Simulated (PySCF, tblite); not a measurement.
# C5H8Se+ (doublet): geometry, infrared bands and EPR parameters

Wanted: the infrared bands and EPR parameters of C5H8Se+ (doublet) (`[CH2+][C](C=[Se])CC`), by calculation.

The runs use tblite 0.8.0 and PySCF 2.14.0, with density-fitted response routines of our own; the level of theory stands in each step. All values are computed, except where a source is named. Atoms are numbered from 0 throughout.

### Step 1. The starting structure

14 atoms, charge 1, multiplicity 2; geometry from: force field or distance geometry start.

Bonds of the start (Å): C0–C1 1.44, C1–C2 1.46, C2–Se3 1.77, C1–C4 1.45, C4–C5 1.51, C0–H6 1.10, C0–H7 1.11, C2–H8 1.09, C4–H9 1.12, C4–H10 1.13, C5–H11 1.09, C5–H12 1.12, C5–H13 1.12.

### Step 2. Geometry optimisation with GFN2-xTB

Job settings and geometry (Å):

```
{"job": {"kind": "relax", "xc": "GFN2-xTB", "basis": "xTB"}, "charge": 1, "multiplicity": 2}
C      1.182900     1.287500     0.087600
C      0.688300    -0.057900    -0.000500
C      1.590000    -1.149800     0.353400
Se     2.718200    -1.539500    -0.958400
C     -0.638700    -0.367600    -0.505200
C     -1.803100     0.257200     0.234200
H      1.359300     1.793900     1.052000
H      1.396500     1.919800    -0.793600
H      1.540400    -1.652000     1.313900
H     -0.807800    -0.111900    -1.579800
H     -0.809100    -1.478800    -0.451200
H     -1.954000     1.317300     0.044000
H     -1.756300     0.047300     1.337900
H     -2.707100    -0.265900    -0.156400
```

Command:

```bash
$ OMP_NUM_THREADS=1 python probes_run.py task.json out
```

The driver reads the jobs from task.json and runs them one after another.

Standard output:

```text
step      E/eV     max force
  0    -472.36780    2.403
  1    -472.54489    0.980
  2    -472.60763    0.847
  3    -472.72124    1.303
  4    -472.88430    2.233
  5    -473.14322    2.335
  6    -473.27635    1.215
  7    -473.42034    1.124
  8    -473.55456    1.439
  9    -473.66891    1.446
 10    -473.76747    1.680
 11    -473.88324    0.919
 12    -473.97964    0.772
 13    -474.04811    0.666
 14    -474.09470    0.366
 15    -474.11085    0.233
 16    -474.11636    0.289
 17    -474.12167    0.225
 18    -474.12482    0.136
 19    -474.12729    0.087
 20    -474.12815    0.090
 21    -474.13004    0.088
 22    -474.13107    0.075
 23    -474.13210    0.094
 24    -474.13310    0.100
 25    -474.13436    0.089
 26    -474.13547    0.075
 27    -474.13621    0.065
 28    -474.13667    0.061
 29    -474.13710    0.069
 30    -474.13771    0.078
 31    -474.13873    0.095
 32    -474.14058    0.142
 33    -474.14392    0.230
 34    -474.14848    0.279
 35    -474.15561    0.285
 36    -474.16768    0.326
 37    -474.17770    0.411
 38    -474.17917    0.457
 39    -474.19558    0.352
 40    -474.20251    0.226
 41    -474.20958    0.240
 42    -474.21621    0.243
 43    -474.22527    0.235
 44    -474.23911    0.222
 45    -474.24879    0.268
 46    -474.25027    0.591
 47    -474.26615    0.279
 48    -474.27935    0.259
 49    -474.30522    0.372
 50    -474.31777    0.312
 51    -474.32947    0.282
 52    -474.33521    0.216
 53    -474.34139    0.252
 54    -474.34684    0.206
 55    -474.35268    0.137
 56    -474.35577    0.133
 57    -474.35934    0.128
 58    -474.36352    0.170
 59    -474.36785    0.158
 60    -474.37076    0.154
 61    -474.37243    0.193
 62    -474.37427    0.122
 63    -474.37712    0.108
 64    -474.37973    0.153
 65    -474.38282    0.201
 66    -474.38610    0.201
 67    -474.39050    0.158
 68    -474.39418    0.131
 69    -474.39512    0.163
 70    -474.39583    0.143
 71    -474.39686    0.114
 72    -474.39767    0.088
 73    -474.39915    0.115
 74    -474.39995    0.061
 75    -474.40038    0.049
 76    -474.40067    0.060
 77    -474.40106    0.066
 78    -474.40161    0.065
 79    -474.40231    0.075
 80    -474.40294    0.087
 81    -474.40337    0.051
 82    -474.40367    0.050
 83    -474.40397    0.033
 84    -474.40442    0.041
 85    -474.40471    0.049
 86    -474.40497    0.052
 87    -474.40524    0.047
 88    -474.40561    0.044
 89    -474.40606    0.063
 90    -474.40650    0.077
 91    -474.40694    0.080
 92    -474.40749    0.075
 93    -474.40813    0.062
 94    -474.40877    0.059
 95    -474.40938    0.062
 96    -474.40998    0.053
 97    -474.41065    0.062
 98    -474.41145    0.068
 99    -474.41216    0.051
100    -474.41264    0.045
101    -474.41296    0.041
102    -474.41332    0.036
103    -474.41377    0.040
104    -474.41424    0.045
105    -474.41474    0.056
106    -474.41528    0.060
107    -474.41602    0.093
108    -474.41717    0.117
109    -474.41837    0.102
110    -474.41926    0.136
111    -474.42162    0.175
112    -474.42490    0.171
113    -474.42785    0.312
114    -474.42986    0.217
115    -474.43493    0.098
116    -474.43609    0.103
117    -474.43706    0.135
118    -474.43782    0.079
119    -474.43835    0.074
120    -474.43890    0.058
121    -474.43963    0.083
122    -474.44033    0.061
123    -474.44130    0.080
124    -474.44252    0.091
125    -474.44377    0.104
126    -474.44542    0.110
127    -474.44702    0.090
128    -474.44828    0.061
129    -474.44912    0.072
130    -474.44997    0.105
131    -474.45067    0.115
132    -474.45170    0.113
133    -474.45255    0.115
134    -474.45395    0.127
135    -474.45479    0.120
136    -474.45643    0.106
137    -474.45768    0.087
138    -474.45837    0.082
139    -474.45893    0.047
140    -474.45932    0.042
141    -474.45955    0.037
142    -474.45976    0.028
143    -474.45989    0.031
144    -474.45995    0.020
145    -474.46000    0.015
146    -474.46004    0.010
147    -474.46007    0.009
```

Step by step: (not every step is listed)

| step | energy from step 0 (eV) | largest force (eV/Å) |
| --- | --- | --- |
| 0 | 0.0000 | 2.4028 |
| 1 | -0.1771 | 0.9798 |
| 2 | -0.2398 | 0.8475 |
| 3 | -0.3534 | 1.3033 |
| 4 | -0.5165 | 2.2333 |
| 5 | -0.7754 | 2.3349 |
| 6 | -0.9085 | 1.2150 |
| 7 | -1.0525 | 1.1243 |
| 8 | -1.1868 | 1.4393 |
| 21 | -1.7622 | 0.0877 |
| 34 | -1.7807 | 0.2788 |
| 47 | -1.8983 | 0.2793 |
| 60 | -2.0030 | 0.1536 |
| 73 | -2.0314 | 0.1151 |
| 86 | -2.0372 | 0.0525 |
| 99 | -2.0444 | 0.0510 |
| 112 | -2.0571 | 0.1708 |
| 125 | -2.0760 | 0.1035 |
| 138 | -2.0906 | 0.0820 |
| 142 | -2.0920 | 0.0282 |
| 143 | -2.0921 | 0.0305 |
| 144 | -2.0922 | 0.0201 |
| 145 | -2.0922 | 0.0149 |
| 146 | -2.0922 | 0.0099 |
| 147 | -2.0923 | 0.0093 |

Distances of close pairs at the start and the end, largest changes first:

| bond | before (Å) | after (Å) | change (Å) |
| --- | --- | --- | --- |
| C0–C1 | 1.436 | 1.350 | -0.086 |
| C1–C4 | 1.453 | 1.500 | +0.047 |
| C5–H12 | 1.124 | 1.091 | -0.033 |
| C4–H10 | 1.125 | 1.093 | -0.032 |
| C5–H13 | 1.115 | 1.086 | -0.029 |
| C0–H7 | 1.105 | 1.077 | -0.028 |
| C1–C2 | 1.460 | 1.432 | -0.028 |
| C4–H9 | 1.117 | 1.092 | -0.025 |

The next job starts from the end point, and lists it.

### Step 3. Infrared spectrum with GFN2-xTB

Job settings and geometry (Å):

```
{"job": {"kind": "ir", "xc": "GFN2-xTB", "basis": "xTB"}, "charge": 1, "multiplicity": 2}
C      1.386705     1.185426    -0.643267
C      0.681811     0.102593    -0.250718
C      1.255131    -0.873471     0.626413
Se     2.879618    -0.980599     1.293177
C     -0.738137    -0.130883    -0.675542
C     -1.702363    -0.119346     0.503985
H      2.403183     1.354087    -0.318309
H      0.954963     1.931085    -1.290072
H      0.572016    -1.673969     0.913320
H     -1.029816     0.648497    -1.383085
H     -0.813427    -1.085624    -1.202786
H     -1.640376     0.820735     1.048038
H     -1.488994    -0.926807     1.206165
H     -2.720993    -0.252196     0.150515
```

Standard output:

```text
mode    cm-1     km/mol
  1      56.5      0.73
  2      80.7      4.01
  3     169.0      1.02
  4     202.5      1.32
  5     225.1      2.56
  6     360.3      3.97
  7     450.2      1.01
  8     497.6     17.62
  9     588.5      0.92
 10     744.2      0.95
 11     767.1     16.06
 12     810.4     16.30
 13     878.1      9.45
 14     910.8     21.29
 15     978.2      4.40
 16    1044.2      7.51
 17    1054.3     15.82
 18    1080.0     26.95
 19    1150.4      1.41
 20    1174.0      8.01
 21    1266.7     16.62
 22    1287.7     21.81
 23    1363.3     30.39
 24    1407.3     53.10
 25    1413.1     83.83
 26    1444.9     59.08
 27    1460.4     16.00
 28    1563.1     30.80
 29    2935.7     15.01
 30    2964.9      2.80
 31    2979.9    104.01
 32    2991.2      9.42
 33    3040.7     23.47
 34    3061.6      5.17
 35    3068.9      6.12
 36    3129.9      9.18
```

Hardware: 1 thread of Arm Neoverse V2, shared host.

Which atoms move in the most intense modes:

| cm⁻¹ | km/mol | atoms |
| --- | --- | --- |
| 1080 | 26.9 | C4 38 %, C5 29 %, H11 11 % |
| 1363 | 30.4 | H7 38 %, H6 36 %, C1 10 % |
| 1407 | 53.1 | H12 30 %, H11 26 %, H13 26 %, C5 17 % |
| 1413 | 83.8 | H10 26 %, H9 24 %, H12 20 %, H11 10 % |
| 1445 | 59.1 | H13 29 %, H12 23 %, H9 15 %, H10 14 % |
| 1563 | 30.8 | C1 50 %, C0 39 % |
| 2980 | 104.0 | H9 44 %, H12 32 %, H10 19 % |
| 3041 | 23.5 | H11 92 % |

### Step 4. g tensor and hyperfine couplings: B3LYP/def2-TZVP-core+pcH-1

Settings changed since step 3:

```diff
@@ -1,2 +1,2 @@
-{"job": {"kind": "ir", "xc": "GFN2-xTB", "basis": "xTB"}, "charge": 1, "multiplicity": 2}
+{"job": {"kind": "epr", "basis": "pcH-1"}, "charge": 1, "multiplicity": 2}
 C      1.386705     1.185426    -0.643267
```

With the program's defaults for keys left out, this is: UKS B3LYP, def2-TZVP-core on Se, pcH-1 on C H, non-relativistic, mean-field spin-orbit, GIAO.

Standard output:

```text
UKS, coarse grid
  cycle   1  E = -2596.53223383  |g| = 1.50e+00
  cycle   2  E = -2595.98049310  |g| = 1.13e+00
  cycle   3  E = -2595.91617482  |g| = 1.02e+00
  cycle   4  E = -2596.59179407  |g| = 2.61e-01
  cycle   5  E = -2596.61333132  |g| = 1.64e-01
  cycle   6  E = -2596.62799448  |g| = 5.39e-02
  cycle   7  E = -2596.62932898  |g| = 2.39e-02
  cycle   8  E = -2596.62961457  |g| = 8.29e-03
  cycle   9  E = -2596.62965417  |g| = 3.00e-03
  cycle  10  E = -2596.62966522  |g| = 1.21e-03
  cycle  11  E = -2596.62966912  |g| = 8.66e-04
UKS, final grid
  cycle   1  E = -2596.62965274  |g| = 6.58e-04
  cycle   2  E = -2596.62965390  |g| = 6.96e-04
  cycle   3  E = -2596.62965443  |g| = 3.37e-04
  cycle   4  E = -2596.62965514  |g| = 3.39e-04
  cycle   5  E = -2596.62965567  |g| = 1.28e-04
  cycle   6  E = -2596.62965571  |g| = 6.31e-05
  cycle   7  E = -2596.62965572  |g| = 3.71e-05
  cycle   8  E = -2596.62965573  |g| = 2.51e-05
E = -2596.62965573 Eh   <S^2> = 0.7637 (exact 0.7500)
g shifts (ppm)      1          2          3
  rmc          -259       -259       -259
  gc            -27         46         61
  oz_so        5577      82423     269564
  total        5291      82210     269367
hyperfine (MHz)  atom isotope    a_iso     a_fc   dipolar eigenvalues
    0   13C      -3.67      -4.69    -12.65      5.11      7.54
    1   13C      24.40      25.82     -4.86     -0.93      5.79
    2   13C     -27.68     -27.10    -10.06      2.79      7.27
    3  77Se      51.83     -16.17   -480.57   -368.28    848.85
    4   13C      -1.96      -1.89     -0.59     -0.29      0.87
    5   13C       1.25       1.34     -0.53     -0.18      0.71
    6    1H       5.86       5.78     -5.26     -4.85     10.12
    7    1H       3.81       3.43     -1.53     -0.02      1.56
    8    1H     108.47     107.97     -5.65     -1.21      6.86
    9    1H       5.90       5.89     -0.79     -0.67      1.45
   10    1H       2.96       2.98     -1.06     -0.84      1.90
   11    1H       0.14       0.11     -0.82     -0.47      1.29
   12    1H       3.87       3.82     -1.31     -0.50      1.82
   13    1H       2.03       2.06     -0.55     -0.48      1.03
```

Wall time 2.3 min (1 thread of Arm Neoverse V2, shared host); peak memory 1.1 GiB.

Principal g values 2.00761, 2.08453, 2.27169; g(iso) = 2.12128, against 2.00232 for a free electron.

Hyperfine couplings; where a row names several nuclei, a(iso) is their mean (it holds for fast rotation or exchange) and the dipolar term the largest among them:

| nuclei | isotope | a(iso) (MHz) | a(iso) (G, at g = 2.0023) | largest dipolar term (MHz) |
| --- | --- | --- | --- | --- |
| H8 | 1H | 108.5 | 38.7 | 6.9 |
| Se3 | 77Se | 51.8 | 18.5 | 848.8 |
| C2 | 13C | -27.7 | -9.9 | -10.1 |
| C1 | 13C | 24.4 | 8.7 | 5.8 |
| H6, H7 | 1H | 4.8 | 1.7 | 10.1 |
| H9, H10 | 1H | 4.4 | 1.6 | 1.9 |
| C0 | 13C | -3.7 | -1.3 | -12.6 |
| H11, H12, H13 | 1H | 2.0 | 0.7 | 1.8 |
| C4 | 13C | -2.0 | -0.7 | 0.9 |
| C5 | 13C | 1.3 | 0.4 | 0.7 |

Mulliken spin populations:

C0 -0.06; C1 0.05; C2 -0.08; Se3 1.05; C4 0.00; C5 0.00; H6 0.00; H7 0.00; H8 0.04; H9 0.00; H10 0.00; H11 0.00; H12 0.00; H13 0.00

In first order the couplings over 0.8 MHz of 1H give 72 distinct lines over 47.5 G, if the averaged nuclei exchange fast; the same motion can average rows kept apart here too.

Orbitals, density, ELF and potential are computed afterwards from the orbital file.

ELF in a plane through or near 7 of the atoms.

Ten even steps from '0' (0.00) to '9' (1.00):
```
0000000000000000000000000000
0000000000000000000000000000
0000000000000000000000000000
0000000015873000000000000000
0000000079999101210000000000
0000000179999005740000000000
0000167667996028850000000000
0000699982353026620025410000
0000599983287444542489970000
0000025743642666874899993000
0000000000464544743699992000
0015777445678401488755520000
0026874258414510699940000000
0037824626758950399960000000
0026734624447980069830000000
0004775366202750002100000000
0001578876100000000000000000
0000246653000000000000000000
0000000000000000000000000000
0000000000000000000000000000
```
The map spans 10.7 Å across and 9.5 Å up, centred on the molecule. Atoms in the plane (x, y in Å): C0 (-1.6, 1.1), Se3 (-2.6, -2.0), C5 (1.7, -0.2), H6 (-2.6, 0.9), H7 (-1.3, 2.2), H12 (1.7, -1.3), H13 (2.7, 0.1).

On the surface of density 0.002 e/bohr³ the electrostatic potential runs from 3.27 to 6.02 V.

The spin density lies nearest to Se3 79 %.

### Step 5. Outcome

```
                                 quantity                  value
strongest single infrared mode (GFN2-xTB)  2980 cm⁻¹, 104 km/mol
             zero-point energy (GFN2-xTB)          69.5 kcal/mol
                           g(iso) (B3LYP)                2.12128
                                     ⟨S²⟩     0.764 (exact 0.75)
       largest a(iso) (averaged by class)    1H on H8, 108.5 MHz
```

In words: Relaxing lowered the energy by 2.092 eV in 147 steps; the close pair that moved most is C0–C1, from 1.436 to 1.350 Å. No mode is imaginary among the 36: a minimum at this level. The strongest single mode, at 2980 cm⁻¹, moves mainly H9 and H12. GFN2-xTB is a fitted tight-binding method: band positions and strengths are rough. Its intensities can rank the bands wrongly. Se3 carries the largest spin population, 1.05 e. The isotropic g lies 119.0 ppt above the free-electron value. The hyperfine terms hold no scalar relativity, which the heavier nuclei need. The conformer search (at its own cheap level) found a structure 6.2 kcal/mol lower, so these spectra needn't be the molecule's.
